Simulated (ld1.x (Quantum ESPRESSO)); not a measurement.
# Pseudopotential generation for F: PAW, LDA (PW92)

Do these settings give a usable potential? It is generated, then checked for transferability, scattering, ghosts and hardness.

The numbers are computed with ld1.x (Quantum ESPRESSO) 7.5 (LDA (PW92), scalar-relativistic, spin-unpolarised reference atom).

## (1) The design

The settings as typed:

* element: fluorine (F, Z = 9)
* type: PAW
* frozen core: [He]
* valence charge: 7
* reference configuration: 2s2 2p5
* partial waves: 2s (bound): rcut 0.45, rcutus 0.60 bohr; 2s channel at 1 Ry: rcut 0.45, rcutus 0.60 bohr; 2p (bound): rcut 1.20, rcutus 1.55 bohr; 2p channel at 1.65 Ry: rcut 1.20, rcutus 1.55 bohr; 3d channel at 0.35 Ry: rcut 1.10, rcutus 1.30 bohr; 3d channel at 3.05 Ry: rcut 1.10, rcutus 1.30 bohr
* local potential: all-electron potential smoothed inside 0.75 bohr (lloc = -2)
* core correction: Bessel-smoothed model core inside 0.40 bohr
* augmentation charge: BESSEL, radius 0.35 bohr

The outer shells as boxes (Hund's rule for the drawing; the calculation is spin-unpolarised):

```
[He] core
2s [↑↓]
2p [↑↓][↑↓][↑ ]
```

An earlier all-electron run gives the scale for the radii.

All-electron outer shells of the reference configuration (LDA (PW92), scalar-relativistic, ld1.x):

| shell | level (eV) | outermost node (bohr) | outermost maximum (bohr) |
| --- | --- | --- | --- |
| 1s | -658.94 | – | 0.12 |
| 2s | -29.65 | 0.24 | 0.77 |
| 2p | -11.30 | – | 0.71 |

## (2) Generating the potential

Contents of F.in:

```
 &input
   title='F', zed=9., rel=1, dft='PW', iswitch=3,
   config='[He] 2s2 2p5 3d-2',
   nld=3, rlderiv=1.70, eminld=-4.0, emaxld=5.0, deld=0.02
 /
 &inputp
   pseudotype=3, lpaw=.true., tm=.true., lloc=-2, rcloc=0.75,
   nlcc=.true., new_core_ps=.true., rcore=0.40,
   which_augfun='BESSEL', rmatch_augfun=0.35,
   file_pseudopw='F.UPF', file_wfcaegen='ae.wfc', file_wfcncgen='nc.wfc', file_beta='beta', file_chi='chi', file_wfcusgen='us.wfc'
 /
6
2S  1  0   2.00   0.00  0.45  0.60  0.0
2S  1  0   0.00   1.00  0.45  0.60  0.0
2P  2  1   5.00   0.00  1.20  1.55  0.0
2P  2  1   0.00   1.65  1.20  1.55  0.0
3D  3  2  -2.00   0.35  1.10  1.30  0.0
3D  3  2  -2.00   3.05  1.10  1.30  0.0
 &test
   configts(1)='2s2 2p5'
 /
```

Run with:

```bash
ld1.x < F.in > F.out
```

Output in F.out (without the banner and most projector matrices):

```text
     Program LD1 v.7.5
     --------------------------- All-electron run ----------------------------

     F
     scalar relativistic calculation

     atomic number is  9.00
     dft =PW   lsd =0 sic =0 latt =0  beta=0.20 tr2=1.0E-14
     Exchange-correlation= PW
                           (   1   4   0   0   0   0   0)
     mesh =1105 r(mesh) =  99.76081 a.u. xmin = -7.00 dx = 0.01250
     1 Ry =  13.60569312 eV, c = 137.03599908

     n l     nl                  e(Ry)          e(Ha)          e(eV)
     1 0     1S 1( 2.00)       -48.4315       -24.2158      -658.9448
     2 0     2S 1( 2.00)        -2.1792        -1.0896       -29.6490
     2 1     2P 1( 5.00)        -0.8302        -0.4151       -11.2953

     final scf error:  5.0E-15 reached in  40 iterations

     Etot =    -198.377594 Ry,     -99.188797 Ha,   -2699.064669 eV

     Ekin =     197.872565 Ry,      98.936283 Ha,    2692.193401 eV
     Encl =    -476.135291 Ry,    -238.067645 Ha,   -6478.150648 eV
     Eh   =      99.142751 Ry,      49.571376 Ha,    1348.905851 eV
     Exc  =     -19.257620 Ry,      -9.628810 Ha,    -262.013274 eV

     normalization and overlap integrals

     s(1S/1S) =  1.000000  <r> =   0.1772  <r2> =    0.0424  r(max) =   0.1154
     s(2S/2S) =  1.000000  <r> =   1.0100  <r2> =    1.2456  r(max) =   0.7713
     s(2P/2P) =  1.000000  <r> =   1.1044  <r2> =    1.6353  r(max) =   0.7066

     ------------------------ End of All-electron run ------------------------

     --------------------- Generating PAW atomic setup --------------------

      Generating local potential from pseudized AE potential:
      Matching radius rcloc =   0.7500
      Enforcing V''(0)=0 (lloc=-2)

      Local pseudo, rcloc= 0.743 Estimated cut-off energy=    54.70 Ry

      Computing core charge for nlcc:

       r > 0.40 : true rho core
      Core charge pseudized with two Bessel functions
      Integrated core pseudo-charge :   0.86
      Wfc-us  2S rcutus= 0.593  Estimated cut-off energy=   118.67 Ry
      Wfc-us  2S rcutus= 0.593  Estimated cut-off energy=   122.92 Ry
      Wfc-us  2P rcutus= 1.534  Estimated cut-off energy=    33.85 Ry
      Wfc-us  2P rcutus= 1.534  Estimated cut-off energy=    65.70 Ry
      Wfc-us  3D rcutus= 1.288  Estimated cut-off energy=    61.32 Ry
      Wfc-us  3D rcutus= 1.288  Estimated cut-off energy=    64.02 Ry

     Required augmentation: BESSEL   radius:    0.350000
     Suggested rho cutoff for augmentation: 806.30 Ry

     Estimated PAW energy =  -57.926393 Ryd

     The PAW screened D coefficients
     1.09912     1.42519     0.00000     0.00000     0.00000     0.00000
     1.42519     1.84033     0.00000     0.00000     0.00000     0.00000
     0.00000     0.00000    -0.89981    -0.34210     0.00000     0.00000
     0.00000     0.00000    -0.34210    -1.35758     0.00000     0.00000
     0.00000     0.00000     0.00000     0.00000    -0.01431    -0.01943
     0.00000     0.00000     0.00000     0.00000    -0.01943    -0.01972

     The PAW descreened D coefficients (US)
     1.67732     2.07677     0.00000     0.00000     0.00000     0.00000
     2.07677     2.57727     0.00000     0.00000     0.00000     0.00000
     0.00000     0.00000     6.21412     1.29344     0.00000     0.00000
     0.00000     0.00000     1.29344    -3.55058     0.00000     0.00000
     0.00000     0.00000     0.00000     0.00000    -0.02754    -0.00689
     0.00000     0.00000     0.00000     0.00000    -0.00689     0.02734

     ------------------- End of pseudopotential generation -------------------

     [... the all-electron block is printed once more ...]


     Computing logarithmic derivative in   1.70582
     Computing logarithmic derivative in   1.70582
     Computing the partial wave expansion
     R is outside the sphere for l=    0 j= 0.00
     R is outside the sphere for l=    0 j= 0.00
     R is outside the sphere for l=    1 j= 0.00
     R is outside the sphere for l=    1 j= 0.00
     R is outside the sphere for l=    2 j= 0.00
     R is outside the sphere for l=    2 j= 0.00

     ---------------------- Testing the pseudopotential ----------------------

     F
     scalar relativistic calculation

     atomic number is  9.00   valence charge is  7.00
     dft = SLA  PW   NOGX NOGC   lsd =0 sic =0 latt =0  beta=0.20 tr2=1.0E-14
     mesh =1105 r(mesh) =  99.76081 xmin = -7.00 dx = 0.01250

     n l     nl             e AE (Ry)        e PS (Ry)    De AE-PS (Ry)
     1 0     2S   1( 2.00)       -2.17916       -2.17922        0.00006
     2 1     2P   1( 5.00)       -0.83019       -0.83019        0.00000

     eps = 3.3E-15  iter = 12

     Etot =    -198.377594 Ry,     -99.188797 Ha,   -2699.064669 eV
     Etotps =   -57.926506 Ry,     -28.963253 Ha,    -788.130267 eV

     Ekin =      50.428831 Ry,      25.214415 Ha,     686.119199 eV
     Encl =    -131.483782 Ry,     -65.741891 Ha,   -1788.927987 eV
     Ehrt =      42.386069 Ry,      21.193035 Ha,     576.691851 eV
     Ecxc =     -19.257625 Ry,      -9.628812 Ha,    -262.013330 eV
     (Ecc =      -2.162008 Ry,      -1.081004 Ha,     -29.415624 eV)

     ---------------------- End of pseudopotential test ----------------------
```

Wall time 1.7 s (1 thread of Neoverse-N1, shared host). (Generation and the later configuration tests together.)

Partial waves on a coarse radial grid (AE all-electron, PS pseudo):

```csv
r (bohr),2s AE,2s PS,2p AE,2p PS
0.078,-0.4468,0.0767,0.0928,0.0129
0.155,-0.3376,0.1687,0.2682,0.0498
0.232,-0.0507,0.2870,0.4485,0.1082
0.310,0.2611,0.4330,0.6050,0.1850
0.388,0.5296,0.5937,0.7261,0.2740
0.465,0.7330,0.7475,0.8109,0.3677
0.542,0.8752,0.8760,0.8653,0.4611
0.620,0.9646,0.9646,0.8949,0.5496
0.698,1.0096,1.0096,0.9043,0.6268
0.775,1.0205,1.0205,0.8984,0.6880
0.852,1.0070,1.0070,0.8816,0.7322
0.930,0.9755,0.9755,0.8565,0.7588
1.008,0.9319,0.9319,0.8260,0.7677
1.085,0.8815,0.8815,0.7923,0.7614
1.162,0.8270,0.8270,0.7567,0.7427
1.240,0.7701,0.7701,0.7196,0.7149
1.318,0.7131,0.7131,0.6823,0.6814
1.395,0.6580,0.6580,0.6459,0.6459
1.472,0.6050,0.6050,0.6102,0.6102
1.550,0.5539,0.5539,0.5751,0.5751
1.628,0.5058,0.5058,0.5413,0.5413
1.705,0.4613,0.4613,0.5093,0.5093
1.782,0.4199,0.4199,0.4787,0.4787
1.860,0.3811,0.3811,0.4492,0.4492
1.938,0.3454,0.3454,0.4212,0.4212
2.015,0.3130,0.3130,0.3950,0.3950
```

## (3) Configuration tests

Contents of F.test.in:

```
 &input
   title='F', zed=9., rel=1, dft='PW', iswitch=2,
   config='[He] 2s2 2p5 3d-2'
 /
 &test
   file_pseudo='F.UPF', nconf=10,
   configts(1)='2s2 2p5',
   configts(2)='2s2 2p4',
   configts(3)='2s2 2p3',
   configts(4)='2s2 2p2',
   configts(5)='2s1 2p5',
   configts(6)='2s2 2p5.3',
   configts(7)='2s1 2p6',
   configts(8)='2s2 2p4.5',
   configts(9)='2s2 2p5', lsdts(9)=1,
   configts(10)='2s2 2p4', lsdts(10)=1
 /
```

Run with:

```bash
ld1.x < F.test.in > F.test.out
```

F.test.out, the pseudopotential blocks, each with the warnings that came before it, shortened:

```text
     ---------------------- Testing the pseudopotential ----------------------

     F
     scalar relativistic calculation

     atomic number is  9.00   valence charge is  7.00
     dft =SLA  PW   NOGX NOGC   lsd =0 sic =0 latt =0  beta=0.20 tr2=1.0E-14
     mesh =1105 r(mesh) =  99.76081 xmin = -7.00 dx = 0.01250

     n l     nl             e AE (Ry)        e PS (Ry)    De AE-PS (Ry)
     1 0     2S   1( 2.00)       -2.17916       -2.17922        0.00006
     2 1     2P   1( 5.00)       -0.83019       -0.83019        0.00000

     eps = 4.2E-15  iter = 12

     Etot =    -198.377594 Ry,     -99.188797 Ha,   -2699.064669 eV
     Etotps =   -57.926506 Ry,     -28.963253 Ha,    -788.130267 eV

     Ekin =      50.428831 Ry,      25.214416 Ha,     686.119201 eV
     Encl =    -131.483782 Ry,     -65.741891 Ha,   -1788.927989 eV
     Ehrt =      42.386069 Ry,      21.193035 Ha,     576.691851 eV
     Ecxc =     -19.257625 Ry,      -9.628812 Ha,    -262.013330 eV
     (Ecc =      -2.162008 Ry,      -1.081004 Ha,     -29.415624 eV)

     ---------------------- End of pseudopotential test ----------------------

     BEWARE! Errors in PS-KS equations
     Warning: n=1, l=0 expected 0 nodes, found 1
     Warning: n=2, l=1 expected 0 nodes, found 1
     ---------------------- Testing the pseudopotential ----------------------

     F
     [...]
     n l     nl             e AE (Ry)        e PS (Ry)    De AE-PS (Ry)
     1 0     2S   1( 2.00)       -3.46006       -3.46006        0.00000
     2 1     2P   1( 4.00)       -2.09172       -2.80291        0.71118  !

     eps = 9.6E-23  iter =  6

     Etot =    -196.940115 Ry,     -98.470057 Ha,   -2679.506764 eV
     Etotps =   -27.657427 Ry,     -13.828713 Ha,    -376.298459 eV
     dEtot_ae =       1.437480 Ry
     dEtot_ps =      30.269080 Ry,   Delta E=     -28.831600 Ry

     [...]
     ---------------------- End of pseudopotential test ----------------------
```

9 tests gave no usable energy difference (2s2 2p4; 2s2 2p3; 2s2 2p2; 2s1 2p5; others); the test run stopped with "negative rho".

## (4) Does it scatter like the atom?

Taken from the files of the generation run. The phase is arctan(r·u′/u) with u = r·R, unwrapped, with energies in Ry. A pole is an energy at which the radial function vanishes at the test radius. The pseudo phase is shifted by a multiple of π to meet the all-electron one at the reference energy. Levels narrower than the energy grid can be missing from the poles. The last column is the largest difference on the grid between −1 and +1 Ry.

```tsv
channel	radius (bohr)	reference (Ry)	poles AE	poles PS	window around the reference with phases within 0.05 rad (Ry)	largest difference near zero (rad)
s	1.71	-2.18	-1.44	-1.44	the whole range	0.000
p	1.71	-0.83	-0.04	-0.04	below 3.6	0.001
d	1.71	0.35	none	none	the whole range	0.000
```

Phases (rad) along the scan:

```csv
E (Ry),p AE,p PS,s AE,s PS
-4.00,1.253,1.250,1.143,1.143
-3.52,1.223,1.221,1.035,1.035
-3.04,1.183,1.180,0.772,0.772
-2.56,1.121,1.118,-0.200,-0.201
-2.08,1.010,1.007,-1.236,-1.236
-1.60,0.747,0.744,-1.521,-1.521
-1.12,-0.166,-0.167,-1.640,-1.640
-0.64,-1.216,-1.217,-1.712,-1.712
-0.16,-1.529,-1.530,-1.767,-1.767
0.32,-1.663,-1.664,-1.816,-1.816
0.80,-1.748,-1.749,-1.865,-1.865
1.28,-1.819,-1.819,-1.921,-1.920
1.76,-1.888,-1.888,-1.988,-1.988
2.24,-1.968,-1.968,-2.075,-2.075
2.72,-2.071,-2.075,-2.199,-2.199
3.20,-2.219,-2.235,-2.385,-2.385
3.68,-2.454,-2.507,-2.679,-2.679
4.16,-2.838,-2.990,-3.111,-3.111
4.64,-3.361,-3.611,-3.580,-3.579
```

## (5) Plane-wave convergence, by spherical Bessel functions

A separate test, outside the generator: the pseudo-atom's Hamiltonian at the reference potential is diagonalised in spherical Bessel functions j_l(qr) that vanish at 20 bohr, with q² up to the cutoff.

All-electron valence levels (Ry): 2s -2.1792, 2p -0.8302. The lowest levels of each channel (Ry) by cutoff; the last column sums, over occupied levels, occupation times the distance from the level at 400 Ry. A positive value at high cutoff is not a bound level.

```csv
cutoff (Ry),s #1,s #2,p #1,d #1,f #1,Σ f·Δε (mRy)
8,-2.0415,-0.0013,-0.4879,0.0809,0.1213,1986.9
21,-2.2047,-0.0052,-0.8134,0.0809,0.1213,135.0
45,-2.2098,-0.0052,-0.8299,0.0809,0.1213,62.6
70,-2.2120,-0.0054,-0.8302,0.0809,0.1213,66.0
110,-11.3059,-2.1766,-0.8302,0.0809,0.1213,5.1
120,-14.1824,-2.1782,-0.8302,0.0809,0.1213,1.9
180,-20.2769,-2.1788,-0.8302,0.0809,0.1213,0.8
230,-20.5299,-2.1791,-0.8302,0.0809,0.1213,0.2
400,-21.0339,-2.1791,-0.8302,0.0809,0.1213,0.0
```

The sum stays within 10 mRy from 110 Ry and within 1 mRy from 180 Ry. The sum leaves out empty levels, which can need more. Ghost test: ghost state, bound below the all-electron valence or empty levels of the same l: s at -286.2 eV.

## (6) What came out

| quantity | value |
| --- | --- |
| cutoffs for 10 and 1 mRy, occupied levels | 110 Ry and 180 Ry |
| bound ghosts | s at -286.18 eV |
| configuration tests | no usable energy difference |
| largest phase difference near zero energy, channels read | 0.001 rad |
| lowest eigenvalue of the overlap (Bessel basis) | 0.314 (p) |

In words: It has a bound ghost (s), a state that the atom doesn't have, and that rules the file out. The test run broke off, so later configurations gave nothing; no test gave an energy difference. It counts as hard, with 110 Ry needed at the looser tolerance. The slowest occupied level is 2s: taken alone it needs 120 Ry to come within 1 mRy, against 35 Ry for 2p. Near zero energy the phases of the channels with partial waves agree within 0.001 rad. All of this concerns the isolated atom, not yet a solid.
